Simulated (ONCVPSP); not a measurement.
**An ONCV potential for Sb, from input to tests**

Do these settings give a usable potential? It is generated, then checked for transferability, scattering, ghosts and hardness.

Method: ONCVPSP 4.0.1.1 (patched build), LDA (Perdew-Wang 92), scalar-relativistic.

15 further runs of the same task are left out: 10 that didn't finish, 5 set aside as unsound or not needed.

## Step 1: Settings

Typed settings, in words:

```
element                 : antimony (Sb, Z = 51)
type                    : optimised norm-conserving Vanderbilt (ONCV)
frozen core             : [Kr]
valence charge          : 15
reference configuration : 4d10 5s2 5p3
partial waves           : 5s: rc 1.75 bohr, ncon 5, nbas 8, qcut 4 1/bohr, 2 projectors, debl 2 Ha; 5p: rc 1.70 bohr, ncon 4, nbas 8, qcut 5 1/bohr, 2 projectors, debl 3.6 Ha; 4d: rc 1.15 bohr, ncon 4, nbas 9, qcut 13.3 1/bohr, 2 projectors, debl 3.1 Ha
local potential         : polynomial inside 1.05 bohr (lpopt 5, dvloc0 0 Ha)
core correction         : polynomial model core, fcfact 0.2
```

An earlier all-electron run gives the scale for the radii.

All-electron outer shells of the reference configuration (LDA (PZ), scalar-relativistic, ld1.x):

```csv
shell,level (eV),outermost node (bohr),outermost maximum (bohr)
4s,-148.49,0.39,0.73
4p,-101.60,0.39,0.76
4d,-33.55,0.38,0.84
5s,-13.09,0.95,1.88
5p,-5.00,1.04,2.32
```

## Step 2: Generating the potential

Sb.dat

```
# ATOM AND REFERENCE CONFIGURATION
# atsym  z   nc   nv     iexc    psfile
  Sb 51.00    8    3  -001012      upf
#
#   n    l    f
    1    0    2.00
    2    0    2.00
    2    1    6.00
    3    0    2.00
    3    1    6.00
    3    2   10.00
    4    0    2.00
    4    1    6.00
    4    2   10.00
    5    0    2.00
    5    1    3.00
#
# PSEUDOPOTENTIAL AND OPTIMIZATION
# lmax
    2
#
#   l,   rc,      ep,       ncon, nbas, qcut
    0    1.75    0.00    5    8    4.00
    1    1.70    0.00    4    8    5.00
    2    1.15    0.00    4    9   13.30
#
# LOCAL POTENTIAL
# lloc, lpopt,  rc(5),   dvloc0
    4    5    1.05    0.00
#
# VANDERBILT-KLEINMAN-BYLANDER PROJECTORs
# l, nproj, debl
    0    2    2.00
    1    2    3.60
    2    2    3.10
#
# MODEL CORE CHARGE
# icmod, fcfact, rcfact
    1    0.20    0.00
#
# LOG DERIVATIVE ANALYSIS
# epsh1, epsh2, depsh
   -3.00    5.00    0.02
#
# OUTPUT GRID
# rlmax, drl
    6.00    0.01
#
# TEST CONFIGURATIONS
# ncnf
    4
# nvcnf
#   n    l    f
    3
    4    2   10.00
    5    0    2.00
    5    1    2.00
#
    3
    4    2   10.00
    5    0    2.00
    5    1    1.00
#
    3
    4    2   10.00
    5    0    2.00
    5    1    0.00
#
    3
    4    2    9.00
    5    0    2.00
    5    1    4.00
#
```

Command:

```
oncvpsp.x < Sb.dat > Sb.out
```

Output in Sb.out (without the consistency checks and plot data):

```text
ONCVPSP  (Optimized Norm-Conservinng Vanderbilt PSeudopotential)
scalar-relativistic version 4.0.1.1, modified

#   n    l    f        energy (Ha)
    1    0    2.00    -1.1124318E+03
    2    0    2.00    -1.6931371E+02
    2    1    6.00    -1.5209100E+02
    3    0    2.00    -3.3174951E+01
    3    1    6.00    -2.7560328E+01
    3    2   10.00    -1.8966996E+01
    4    0    2.00    -5.4571086E+00
    4    1    6.00    -3.7339552E+00
    4    2   10.00    -1.2332450E+00
    5    0    2.00    -4.8087633E-01
    5    1    3.00    -1.8347678E-01

Reference configufation results
  iterations    25
  all-electron total energy (Ha)   -6.47596762D+03

Begin loop to  construct optimized pseudo wave functions
and semi-local pseudopoentials for all angular momenta

   Wellstate for l =  0  n =  7
     eigenvalue =   1.5191
     asymptotic potential =   2.0191
     half-point radius =  4.5049

Calculating optimized projector #   1

 for l=   0

    Fraction of norm inside rc  0.289263
    Optimizing pswf for qcut=   4.01 a_B^-1,  ecut=   8.03 Ha
    Residual kinetic energy error=  6.36D-03 Ha

    Energy error per electron        Cutoff
         Ha          eV             Ha
         0.01000     0.27211        5.20
         0.00100     0.02721       44.63
         0.00010     0.00272       54.65
         0.00001     0.00027       61.54

Calculating optimized projector #   2

 for l=   0

    Fraction of norm inside rc  0.095129
    Optimizing pswf for qcut=   4.01 a_B^-1,  ecut=   8.03 Ha
    Residual kinetic energy error=  2.14D-03 Ha

    Energy error per electron        Cutoff
         Ha          eV             Ha
         0.01000     0.27211        6.56
         0.00100     0.02721        8.75
         0.00010     0.00272       16.55
         0.00001     0.00027       68.66

   Wellstate for l =  1  n =  7
     eigenvalue =   3.4165
     asymptotic potential =   3.9165
     half-point radius =  3.3244

Calculating optimized projector #   1

 for l=   1

    Fraction of norm inside rc  0.109274
    Optimizing pswf for qcut=   4.99 a_B^-1,  ecut=  12.45 Ha
    Residual kinetic energy error=  2.16D-03 Ha

    Energy error per electron        Cutoff
         Ha          eV             Ha
         0.01000     0.27211        1.86
         0.00100     0.02721       29.36
         0.00010     0.00272       68.83
         0.00001     0.00027       93.62

Calculating optimized projector #   2

 for l=   1

    Fraction of norm inside rc  0.112921
    Optimizing pswf for qcut=   4.99 a_B^-1,  ecut=  12.45 Ha
    Residual kinetic energy error=  3.81D-02 Ha

    Energy error per electron        Cutoff
         Ha          eV             Ha
         0.01000     0.27211       16.65
         0.00100     0.02721       77.39
         0.00010     0.00272       94.87
         0.00001     0.00027      123.62

   Wellstate for l =  2  n =  6
     eigenvalue =   1.8668
     asymptotic potential =   2.3668
     half-point radius =  3.5488

Calculating optimized projector #   1

 for l=   2

    Fraction of norm inside rc  0.671925
    Optimizing pswf for qcut=  13.31 a_B^-1,  ecut=  88.54 Ha
    Residual kinetic energy error=  3.33D-08 Ha

    Energy error per electron        Cutoff
         Ha          eV             Ha
         0.01000     0.27211       40.38
         0.00100     0.02721       51.96
         0.00010     0.00272       62.29
         0.00001     0.00027       71.19

Calculating optimized projector #   2

 for l=   2

    Fraction of norm inside rc  0.050311
    Optimizing pswf for qcut=  13.31 a_B^-1,  ecut=  88.54 Ha
    Residual kinetic energy error=  2.89D-08 Ha

    Energy error per electron        Cutoff
         Ha          eV             Ha
         0.01000     0.27211       33.33
         0.00100     0.02721       46.27
         0.00010     0.00272       57.75
         0.00001     0.00027       68.32

Construct Vanderbilt / Kleinmman-Bylander projectors

B matrix Hermiticity error, ll=   0
   1   2   -1.3480E-04

  Orthonormal projector coefficients  1.7351E+01  6.3526E+00

B matrix Hermiticity error, ll=   1
   1   2   -2.1139E-04

  Orthonormal projector coefficients  3.8433E+01  4.7629E+00

B matrix Hermiticity error, ll=   2
   1   2   -4.5532E-04

  Orthonormal projector coefficients  8.1463E-01  7.1442E-02

Model core correction analysis
  based on d2Exc/dn_idn_j

d2excae - all-electron derivatives

   -2.238033D-02   -4.861113D-03   -2.072619D-03
   -4.861077D-03   -4.869795D-03   -2.101500D-03
   -2.072634D-03   -2.101571D-03   -9.409190D-04

d2excps - pseudofunction derivatives with no core correction

   -3.748946D-02   -6.558955D-03   -2.775816D-03
   -6.558997D-03   -5.638758D-03   -2.480412D-03
   -2.775883D-03   -2.480511D-03   -1.103234D-03

rms 2nd derivative error    5.120168E-03

Polynomial model core charge

d2excps - pseudofunction derivatives with core correction

   -2.795525D-02   -5.403236D-03   -2.288889D-03
   -5.403218D-03   -5.010965D-03   -2.214887D-03
   -2.288913D-03   -2.214959D-03   -9.897374D-04

rms 2nd derivative error    1.879986E-03

Pseudoatom total energy  -81.496066

Diagnostic tests using Vanderbilt-Kleinman-Bylander pseudopotentials
  1 or more projectors used as specified by nproj input data

   l    rcore       rmatch      e in        delta e   norm test  slope test

   0   1.7559690   1.8092840  -0.4808763  -0.0000015   1.0000555   1.0000148
run_diag: lschvkbbe ERROR   2   1   0  60  1.51912367E+00  1.31721130E+00
   0   1.7559690   1.8092840   1.5191237  -0.2019124   0.0844586   0.1100519

   1   1.7042250   1.7559690  -0.1834768   0.0000042   1.0000510   1.0000417
run_diag: lschvkbbe ERROR   2   2   1  60  3.41652321E+00  3.02487089E+00
   1   1.7042250   1.7559690   3.4165232  -0.3916523   0.0876204   0.1503406

   2   1.1552027   1.1902772  -1.2332450   0.0000133   1.0001959   1.0002502
   2   1.1552027   1.1902772   1.8667550   0.0001116   1.0004933   1.0004933

 Testing for bound ghosts
   n   l    E NL Schr. Eq   E Basis Diag.   E Cutoff

       0                       -4.434200     84.38  WARNING - GHOST(-)
   1   0       -0.480878       -0.475483     84.38

       1                       -2.087980    103.03  WARNING - GHOST(-)
   2   1       -0.183473       -0.148703    103.03

   3   2       -1.233232       -1.231558    332.17

 Testing for highly-localized positive-energy ghosts
       l    <radius>/rc     E Basis Diag.   E Cutoff

       0        0.934757       11.750172     84.38  WARNING - GHOST(+)

       1        0.986112       28.571164    103.03  WARNING - GHOST(+)

       1        0.818707       45.034736    103.03  WARNING - GHOST(+)

Test configuration 0

   n   l     f        eae           eps        diff
   1   0  2.0000-1112.43179890
   2   0  2.0000 -169.31370645
   2   1  6.0000 -152.09100137
   3   0  2.0000  -33.17495119
   3   1  6.0000  -27.56032824
   3   2 10.0000  -18.96699558
   4   0  2.0000   -5.45710855
   4   1  6.0000   -3.73395521
   4   2 10.0000   -1.23324501   -1.23323168    1.33D-05
   5   0  2.0000   -0.48087633   -0.48087783   -1.49D-06
   5   1  3.0000   -0.18347678   -0.18347254    4.24D-06

    Total energies and differences
      AE_ref= -6.47596762D+03  AE_tst= -6.47596762D+03  dif=  0.00D+00
      PS_ref= -8.14960657D+01  PS_tst= -8.14960657D+01  dif=  1.42D-14
      PSP excitation error= -1.42D-14

Test configuration 1

   n   l     f        eae           eps        diff
   1   0  2.0000-1112.75006273
   2   0  2.0000 -169.63032080
   2   1  6.0000 -152.40782430
   3   0  2.0000  -33.49107199
   3   1  6.0000  -27.87646736
   3   2 10.0000  -19.28309471
   4   0  2.0000   -5.77227502
   4   1  6.0000   -4.04897430
   4   2 10.0000   -1.54711822   -1.54638656    7.32D-04
   5   0  2.0000   -0.77002184   -0.77010777   -8.59D-05
   5   1  2.0000   -0.44936726   -0.44941410   -4.68D-05

    Total energies and differences
      AE_ref= -6.47596762D+03  AE_tst= -6.47565470D+03  dif=  3.13D-01
      PS_ref= -8.14960657D+01  PS_tst= -8.11830579D+01  dif=  3.13D-01
      PSP excitation error= -9.71D-05

Test configuration 2

   n   l     f        eae           eps        diff
   1   0  2.0000-1113.12290491
   2   0  2.0000 -169.99993192
   2   1  6.0000 -152.77782664
   3   0  2.0000  -33.85961263
   3   1  6.0000  -28.24504062
   3   2 10.0000  -19.65160944
   4   0  2.0000   -6.13853190
   4   1  6.0000   -4.41485119
   4   2 10.0000   -1.91065275   -1.90826433    2.39D-03
   5   0  2.0000   -1.09574510   -1.09594160   -1.96D-04
   5   1  1.0000   -0.74994719   -0.75004680   -9.96D-05

    Total energies and differences
      AE_ref= -6.47596762D+03  AE_tst= -6.47505763D+03  dif=  9.10D-01
      PS_ref= -8.14960657D+01  PS_tst= -8.05857522D+01  dif=  9.10D-01
      PSP excitation error= -3.24D-04

Test configuration 3

   n   l     f        eae           eps        diff
   1   0  2.0000-1113.54072739
   2   0  2.0000 -170.41273884
   2   1  6.0000 -153.19123021
   3   0  2.0000  -34.27065028
   3   1  6.0000  -28.65612703
   3   2 10.0000  -20.06262351
   4   0  2.0000   -6.54566880
   4   1  6.0000   -4.82131458
   4   2 10.0000   -2.31340346   -2.30806105    5.34D-03
   5   0  2.0000   -1.44775039   -1.44801921   -2.69D-04

    Total energies and differences
      AE_ref= -6.47596762D+03  AE_tst= -6.47414698D+03  dif=  1.82D+00
      PS_ref= -8.14960657D+01  PS_tst= -7.96747774D+01  dif=  1.82D+00
      PSP excitation error= -6.57D-04

Test configuration 4

   n   l     f        eae           eps        diff
   1   0  2.0000-1112.73395913
   2   0  2.0000 -169.63329585
   2   1  6.0000 -152.40944788
   3   0  2.0000  -33.48045956
   3   1  6.0000  -27.86586736
   3   2 10.0000  -19.27547873
   4   0  2.0000   -5.71823565
   4   1  6.0000   -3.98418736
   4   2  9.0000   -1.45297865   -1.47767342   -2.47D-02
   5   0  2.0000   -0.54915538   -0.54990677   -7.51D-04
   5   1  4.0000   -0.22228493   -0.22178319    5.02D-04

    Total energies and differences
      AE_ref= -6.47596762D+03  AE_tst= -6.47482779D+03  dif=  1.14D+00
      PS_ref= -8.14960657D+01  PS_tst= -8.03441650D+01  dif=  1.15D+00
      PSP excitation error= -1.21D-02
```

It took 5.9 s on 1 thread of Neoverse-N1, shared host.

All-electron and pseudo partial waves u(r) = r·R(r), from the program's wave files:

```
r (bohr)    5p AE   5p PS
   0.088  -0.0944  0.0018
   0.175   0.1238  0.0076
   0.262   0.1763  0.0185
   0.350   0.0602  0.0351
   0.438  -0.0985  0.0555
   0.525  -0.2199  0.0773
   0.612  -0.2810  0.0991
   0.700  -0.2839  0.1219
   0.788  -0.2418  0.1473
   0.875  -0.1712  0.1762
   0.962  -0.0847  0.2082
   1.050   0.0093  0.2411
   1.138   0.1029  0.2723
   1.225   0.1908  0.3021
   1.312   0.2716  0.3341
   1.400   0.3448  0.3722
   1.487   0.4082  0.4165
   1.575   0.4633  0.4645
   1.662   0.5093  0.5093
   1.750   0.5476  0.5476
   1.838   0.5785  0.5785
   1.925   0.6024  0.6024
   2.012   0.6203  0.6203
   2.100   0.6331  0.6330
   2.188   0.6411  0.6410
   2.275   0.6449  0.6449
```

Densities times 4π (e/bohr³); a dash where the program caps the true core:

```
r (bohr)  pseudo valence  true core  model core
   0.088          0.1154          –       17.09
   0.262           3.839          –       16.87
   0.438           14.83          –       15.78
   0.612           21.51      40.15       13.45
   0.788           18.46      21.45       10.07
   0.962           12.02      9.957       6.461
   1.138           6.901      3.952       3.387
   1.312            3.92      1.466       1.439
   1.487           2.352       0.52        0.52
   1.662           1.542     0.1807      0.1807
   1.838           1.079    0.06192     0.06192
   2.012          0.7902    0.02143     0.02143
   2.188          0.5906   0.007332    0.007332
```

## Step 3: Transferability, from the output's test configurations

The tests as a table, with energies relative to 4d10 5s2 5p3.

| valence configuration | charge | ΔE all-electron (eV) | error AE − PS (meV) |
| --- | --- | --- | --- |
| 4d10 5s2 5p2 | +1 | 8.515 | -2.6 |
| 4d10 5s2 5p1 | +2 | 24.762 | -8.8 |
| 4d10 5s2 5p0 | +3 | 49.542 | -18 |
| 4d9 5s2 5p4 | 0 | 31.016 | -329 |

## Step 4: Logarithmic derivatives

Taken from the files of the generation run. The phase is arctan(r·R′/R) of the radial function R, unwrapped, with energies in Ha. A pole is an energy at which the radial function vanishes at the test radius. The pseudo phase is shifted by a multiple of π to meet the all-electron one at the reference energy. Levels narrower than the energy grid can be missing from the poles. The last column is the largest difference on the grid between −0.5 and +0.5 Ha.

| channel | radius (bohr) | reference (Ha) | poles AE | poles PS | window around the reference with phases within 0.05 rad (Ha) | largest difference near zero (rad) |
| --- | --- | --- | --- | --- | --- | --- |
| s | 1.78 | -0.48 | 2.80 | 2.81 | the whole range | 0.000 |
| p | 1.72 | -0.18 | 4.42 | -2.02, 4.44 | above -1.5 | 0.005 |
| d | 1.17 | -1.23 | 1.39 | 1.39 | the whole range | 0.000 |

Phases (rad) along the scan:

```
E (Ha)    p AE    p PS    d AE    d PS
 -2.98   1.348   4.310   0.189   0.189
 -2.54   1.282   4.179  -0.234  -0.234
 -2.10   1.217   1.909  -0.641  -0.641
 -1.66   1.137   1.217  -0.939  -0.939
 -1.22   1.023   1.050  -1.136  -1.136
 -0.78   0.838   0.846  -1.269  -1.269
 -0.34   0.502   0.503  -1.363  -1.363
  0.10  -0.066  -0.064  -1.433  -1.433
  0.54  -0.650  -0.644  -1.488  -1.488
  0.98  -1.003  -0.998  -1.534  -1.534
  1.42  -1.196  -1.192  -1.573  -1.573
  1.86  -1.311  -1.309  -1.609  -1.609
  2.30  -1.387  -1.386  -1.641  -1.641
  2.74  -1.442  -1.442  -1.673  -1.673
  3.18  -1.484  -1.484  -1.705  -1.705
  3.62  -1.519  -1.519  -1.738  -1.738
  4.06  -1.548  -1.548  -1.774  -1.774
  4.50  -1.575  -1.574  -1.814  -1.814
  4.94  -1.601  -1.598  -1.861  -1.861
```

## Step 5: Convergence and ghost test

Read off the output, the cutoffs (Ha) at which the residual kinetic energy of the hardest occupied pseudo-wave falls to 1 and 0.1 mHa per electron: 52 Ha and 69 Ha.

The program's own ghost test: GHOST(-) flagged for s at -120.7 eV, p at -56.8 eV; GHOST(+) flagged for s at 319.7 eV, p at 777.5 eV, p at 1225.5 eV.

Cutoff (Ha) at which the first wave of each channel reaches a given error (Ha per electron):

```
  error     s     p     d
1.0e-02   5.2   1.9  40.4
3.2e-03  24.2  10.4  46.3
1.0e-03  44.6  29.4  52.0
3.2e-04  50.4  61.6  57.1
1.0e-04  54.7  68.8  62.3
3.2e-05  57.9  75.3  67.0
1.0e-05  61.5  93.6  71.2
```

## Step 6: What came out

| quantity | value |
| --- | --- |
| cutoffs for 1 and 0.1 mHa per electron, occupied waves | 52 Ha and 69 Ha |
| bound ghosts | s at -120.66 eV, p at -56.82 eV |
| GHOST(+) flags | s at 320 eV, p at 777 eV, p at 1225 eV |
| largest test error (AE − PS) | -329 meV, for 4d9 5s2 5p4 |
| largest phase difference near zero energy, channels read | 0.005 rad |
| rms error of d²Exc/dn², without and with the model core | 5.12 and 1.88 mHa |

What this shows: A bound ghost (s, p) makes it unfit for use: electrons can fall into a state that the atom doesn't have. By total energies transferability is poor: the largest error is 329 meV on 31.0 eV, for 4d9 5s2 5p4. The potential is hard: the looser tolerance needs 52 Ha. At the looser tolerance the 4d wave is the slowest; 5s needs 45 Ha. Near zero energy the phases of the channels with partial waves agree within 0.005 rad. The pseudo curves have a pole with no partner nearby in the atom's: p at -2.02 Ha. The program also flags highly localised states, GHOST(+) (s, p). These are tests on the free atom; a crystal test is still owed.
